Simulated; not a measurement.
# Ti3SN3: the cost of one run

Program: an electronic-structure code. Level of theory: DFT PBE, scalar-relativistic, plane waves, PAW. These are calculated values, not measurements.

4 further runs of the same task are left out: 2 for a known fault of the program, 2 set aside as unsound or not needed.

## (1) The system as given

Symmetry: Fm-3m, No. 225, cubic system. The conventional cell has a = 4.247 Å, b = 4.247 Å, c = 4.247 Å, α = 90.00°, β = 90.00°, γ = 90.00°. Around Ti (site symmetry m-3m) lie 6 N at 2.12 Å. Around N (site symmetry m-3m) lie 6 Ti at 2.12 Å.

Structure file:

```
CELL_PARAMETERS angstrom
0.00000 2.12334 2.12334
2.12334 0.00000 2.12334
2.12334 2.12334 0.00000
ATOMIC_POSITIONS crystal
Ti 0.00000 0.00000 0.00000
N 0.50000 0.50000 0.50000
```

It is the result of an earlier relaxation at this level (volume 9.57 Å³/atom; gap on the mesh: none (metal)).

## (4) Plan of the scan

Atoms count from 1 in the order of the input.

S is moved over the surface cell; relaxed at each place: the height of the adsorbate's atoms; substrate rigid; the origin of the map has the adsorbate above N6.

The axes are (1) position of S7 along the first surface vector, from above N6: 8 values from 0.000 to 0.875, periodic; (2) position of S7 along the second surface vector, from above N6: 8 values from 0.000 to 0.875, periodic.

Relaxed at each point: the height of the adsorbate's atoms; substrate rigid. Points are written as (first, second).

The two vectors of the plane (Å): (3.003, 0.000, 0.000); (0.000, 3.003, 0.000).

(The set-up runs are not shown.)

## (5) Point (2/8, 2/8) of the map's two axes

File input.yaml:

```yaml
crystal:
  lattice:
    - [3.0028555063, 0.0, 0.0]
    - [0.0, 3.0028555063, 0.0]
    - [0.0, 0.0, 19.7584944394]
  atoms:
    - { symbol: Ti, position: [0.5, 0.5, 0.2024445745] }
    - { symbol: "N", position: [0.0, 0.0, 0.2024445745] }
    - { symbol: Ti, position: [0.0, 0.0, 0.3072496205] }
    - { symbol: "N", position: [0.5, 0.5, 0.3055678855] }
    - { symbol: Ti, position: [0.5, 0.5, 0.4076776406] }
    - { symbol: "N", position: [0.0, 0.0, 0.4179718482] }
    - { symbol: S, position: [0.25, 0.25, 0.5187472596] }
basis:
  ecutwfc: 420
kpoints:
  mp_grid: { grid: [9, 9, 1] }
hamiltonian:
  xc: pbe
  pseudopotentials: { kind: paw, paw: { folder: soft_1 } }
scf:
  occupations: { method: gaussian, width: 0.1 }
output:
  forces: true
  eigenvalues: true
relax:
  adjacent_minimum: "off"
  f_tol: 0.025
  max_steps: 16
  constraints: [{ sites: [0, 1, 2, 3, 4, 5] }, { sites: [6], fix: xy }]
efield:
  axis: 3
  dipole_correction: true
  ramp_width: 0.04
```

Launch:

```
> dft run input.yaml --threads 2 --pin off --max-ram 6144MiB --backend cpu --events-out ev --progress --plain --runs-dir out
```

Q: Estimate wall time and peak memory on 2 threads of Intel Xeon 6975P-C (Granite Rapids), shared host.

About 26 s, with a peak of 0.54 GiB.
